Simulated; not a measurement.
**[InH4]− (SMILES [H][In-]([H])([H])[H]) at 6 levels**

Wanted: a comparison of 6 runs (B3LYP/STO-3G, CAM-B3LYP/STO-3G, r2SCAN0/STO-3G, wB97X/STO-3G, UMP2/STO-3G, CCSDTQ/STO-3G) of [InH4]−. 

Program for the calculation: unnamed code.

**1. The structure to begin with**

The species is [InH4]− (5 atoms), meant as a singlet with charge -1. As SMILES, `[H][In-]([H])([H])[H]`. The H5–In1 distance was set to 2.804 Å, away from the relaxed value. At this shape the atoms don't form one bonded unit as the SMILES string has it.

Bond lengths: In1–H2 1.402 Å, In1–H3 1.402 Å, In1–H4 1.402 Å. Angles: H2–In1–H3 63.9°, H2–In1–H4 136.1°, H3–In1–H4 136.1°.

**2. The energy at B3LYP/STO-3G (run 1)**

Input file run.yaml:

```yaml
basis:
  gaussian: {orbitals: STO-3G}
crystal:
  periodic: [false, false, false]
  atoms:
    - {symbol: In, position_ang: [0.989042, 0.716847, 0.688008]}
    - {symbol: H, position_ang: [1.549672, 0.685557, 1.972598]}
    - {symbol: H, position_ang: [2.389502, 0.699427, 0.750628]}
    - {symbol: H, position_ang: [0.017012, 1.482417, 0.028808]}
    - {symbol: H, position_ang: [-0.989060, -0.716860, -0.688020]}
total_charge: -1
hamiltonian: {xc: {name: B3LYP}}
accuracy: high
```

Command:

```console
$ dft run run.yaml --threads 1 --pin off --max-ram 2610MiB --events-out events.jsonl --progress --plain --runs-dir runs
```

Output:

```text
Warning: RAYON_NUM_THREADS=1 ignored (pool sized by the plan → 1); use --threads N
Functional definition: B3LYP
  name "B3LYP"
  parameter a0 = 0.2
  parameter ax = 0.72
  parameter ac = 0.81
  exchange = (1 - a0 - ax)*slater_x + ax*b88_x + a0*exact_x
  correlation = (1 - ac)*vwn_rpa_c + ac*lyp_c
564 factors; integrals over basis functions are off by at most 3.8e-9 eV
mean field evaluation 1: about -154742.2088 eV, gradient 4.2e1 eV
mean field evaluation 2: about -154733.7370 eV, gradient 3.2e1 eV
mean field evaluation 4: about -154749.8957 eV, gradient 1.7e0 eV
mean field evaluation 8: about -154749.9103 eV, gradient 2.5e-1 eV
mean field evaluation 16: about -154749.8860 eV, gradient 9.5e-5 eV
mean field -154749.88603226 eV, -5686.9534184455 hartree, gradient 2.2e-8 eV, S^2 0.000000; 0 other end points of the search recorded, 0 dependent functions left out
reference -154749.88605986 eV, -5686.9534194598 hartree; 27, 27 occupied and 4, 4 virtual orbitals, 564 factors
Total energy: -154749.88605986 eV, -5686.9534194598 hartree
```

Wall time 1.7 s (1 thread of Arm Neoverse V1, shared host); peak memory 0.1 GiB.

**3. The energy at CAM-B3LYP/STO-3G (run 2)**

Input file run.yaml:

```yaml
crystal:
  periodic: [false, false, false]
  atoms:
    - symbol: In
      position_ang: [0.989042, 0.716847, 0.688008]
    - symbol: H
      position_ang: [1.549672, 0.685557, 1.972598]
    - symbol: H
      position_ang: [2.389502, 0.699427, 0.750628]
    - symbol: H
      position_ang: [0.017012, 1.482417, 0.028808]
    - symbol: H
      position_ang: [-0.989060, -0.716860, -0.688020]
basis:
  gaussian: {orbitals: STO-3G}
total_charge: -1
hamiltonian: {xc: {name: CAM-B3LYP}}
accuracy: high
```

Command:

```console
$ dft run run.yaml --threads 1 --pin off --max-ram 2610MiB --events-out events.jsonl --progress --plain --runs-dir runs
```

Output:

```text
Warning: RAYON_NUM_THREADS=1 ignored (pool sized by the plan → 1); use --threads N
Functional definition: CAM-B3LYP
  name "CAM-B3LYP"
  parameter alpha = 0.19
  parameter beta = 0.46
  parameter omega = 0.33/bohr
[... 1 set-up line as earlier in the session ...]
  exchange = (1 - alpha - beta)*b88_x + beta*b88_x_sr(omega) + alpha*exact_x + beta*exact_x_lr(omega)
  correlation = (1 - ac)*vwn5_c + ac*lyp_c
564 factors; integrals over basis functions are off by at most 3.8e-9 eV
127 factors; integrals over basis functions are off by at most 7.5e-10 eV
mean field evaluation 1: about -154749.8984 eV, gradient 2.5e1 eV
mean field evaluation 2: about -154745.5082 eV, gradient 3.0e1 eV
mean field evaluation 4: about -154754.2059 eV, gradient 6.2e-1 eV
mean field evaluation 8: about -154754.1846 eV, gradient 9.5e-3 eV
mean field evaluation 16: about -154754.1846 eV, gradient 8.9e-8 eV
mean field -154754.18457342 eV, -5687.1113869193 hartree, gradient 8.8e-8 eV, S^2 0.000000; 0 other end points of the search recorded, 0 dependent functions left out
reference -154754.18458685 eV, -5687.1113874131 hartree; 27, 27 occupied and 4, 4 virtual orbitals, 564 factors
Total energy: -154754.18458685 eV, -5687.1113874131 hartree
```

It took 1.9 s on 1 thread of Arm Neoverse V1, shared host; peak memory 0.11 GiB.

Runs 3 to 4 aren't shown in full; the table further down has their settings and results.

**4. A single-point energy at UMP2/STO-3G (run 5)**

Input file molecule.yaml:

```yaml
crystal:
  periodic: [false, false, false]
  atoms:
    - {symbol: In, position_ang: [0.989042, 0.716847, 0.688008]}
    - {symbol: H, position_ang: [1.549672, 0.685557, 1.972598]}
    - {symbol: H, position_ang: [2.389502, 0.699427, 0.750628]}
    - {symbol: H, position_ang: [0.017012, 1.482417, 0.028808]}
    - {symbol: H, position_ang: [-0.989060, -0.716860, -0.688020]}
basis:
  gaussian:
    orbitals: STO-3G
total_charge: -1
magnetization:
  spin_polarized: true
  initial_magnetization: 0
correlation:
  method: mp2
  frozen_orbitals: {H: 0, In: 18}
accuracy: high
```

Command:

```console
$ dft run molecule.yaml --threads 1 --pin off --max-ram 2610MiB --events-out events.jsonl --progress --plain --runs-dir runs
```

Output, cut to the lines that bear on the results:

```text
Warning: RAYON_NUM_THREADS=1 ignored (pool sized by the plan → 1); use --threads N
Functional definition: HF
  name "HF"
[...]
564 factors; integrals over basis functions are off by at most 3.8e-9 eV
[...]
mean field -154691.17089578 eV, -5684.7956769785 hartree, gradient 1.9e-8 eV, S^2 0.731299; 5 other end points of the search recorded, 0 dependent functions left out
18 core orbitals not correlated: weight in the atoms' cores, before any rotation towards them, 1.000 or more for the frozen orbitals, at most 0.000 for the correlated occupied ones
reference -154691.17089578 eV, -5684.7956769785 hartree; 9, 9 occupied and 4, 4 virtual orbitals, 564 factors
second order -1.08549041 eV of doubles, -0.00000000 eV of singles
Total energy: -154692.25638619 eV, -5684.8355680152 hartree
```

It took 1.1 s on 1 thread of Arm Neoverse V1, shared host; peak memory 0.095 GiB.

**5. The energy at CCSDTQ/STO-3G (run 6)**

Input file in.yaml:

```yaml
crystal:
  periodic: [false, false, false]
  atoms:
    - {symbol: In, position_ang: [0.989042, 0.716847, 0.688008]}
    - {symbol: H, position_ang: [1.549672, 0.685557, 1.972598]}
    - {symbol: H, position_ang: [2.389502, 0.699427, 0.750628]}
    - {symbol: H, position_ang: [0.017012, 1.482417, 0.028808]}
    - {symbol: H, position_ang: [-0.989060, -0.716860, -0.688020]}
basis:
  gaussian: {orbitals: STO-3G}
total_charge: -1
correlation: {method: ccsdtq, frozen_orbitals: {H: 0, In: 18}}
accuracy: high
scf: {omitted_lower_state_checks: [cluster_reference, increment]}
```

Command:

```console
$ dft run in.yaml --threads 1 --pin off --max-ram 2610MiB --events-out events.jsonl --progress --plain --runs-dir runs
```

Output, cut to the lines that bear on the results:

```text
Warning: RAYON_NUM_THREADS=1 ignored (pool sized by the plan → 1); use --threads N
[... 2 set-up lines as earlier in the session ...]
[...]
564 factors; integrals over basis functions are off by at most 3.8e-9 eV
[...]
mean field -154690.32847675 eV, -5684.7647186499 hartree, gradient 2.6e-8 eV, S^2 0.000000; 0 other end points of the search recorded, 0 dependent functions left out; unrestricted orbitals would lower it
18 core orbitals not correlated: weight in the atoms' cores, before any rotation towards them, 1.000 or more for the frozen orbitals, at most 0.000 for the correlated occupied ones
reference -154690.32847675 eV, -5684.7647186499 hartree; 9, 9 occupied and 4, 4 virtual orbitals, 564 factors
second order -1.77286235 eV of doubles, -0.00000000 eV of singles
cycle   1  -2.17673957 eV  change   -5.1e-1 eV  update   1.3e-1
[...]
cycle  22  -2.92050524 eV  change   -1.3e-9 eV  update  6.3e-10
WARN: these amplitudes may be one of several solutions (largest doubles amplitude 0.40, level shift 0.99 eV)
Total energy: -154693.24898199 eV, -5684.8720452381 hartree
Checks for a lower state left out: cluster_reference, increment
```

Wall time 6.9 s (1 thread of Arm Neoverse V1, shared host); peak memory 0.15 GiB.

**6. The series**

```csv
run,level,frozen core orbitals,energy (Eh),wall time
1,B3LYP/STO-3G,–,-5686.953419,1.7 s
2,CAM-B3LYP/STO-3G,–,-5687.111387,1.9 s
3,r2SCAN0/STO-3G,–,-5687.211488,3.6 s
4,wB97X/STO-3G,–,-5687.079899,6.3 s
5,UMP2/STO-3G,18,-5684.835568,1.1 s
6,CCSDTQ/STO-3G,18,-5684.872045,6.9 s
```

**7. Results**

```
                                           quantity           value
                                run 6: total energy  -5684.87205 Eh
run 6: correlation energy (18 core orbitals frozen)      -107.3 mEh
                               run 6: T1 diagnostic           0.041
```

Totals of different functionals can't be ranked against each other. In run 6 the T1 diagnostic is large, so a single reference may not serve. In runs 1, 2, 3, 4, 5, 6 the basis is minimal, so dipoles, gaps and forces are rough. In runs 1, 2, 3, 4, 5, 6 relativity is left out where basis or elements ask for it. Spin contamination of the reference: run 5 ⟨S²⟩ = 0.73. Values this far off mean a mixture of spin states, so those rows aren't the state named. All runs together took 22 s, the longest 6.9 s.
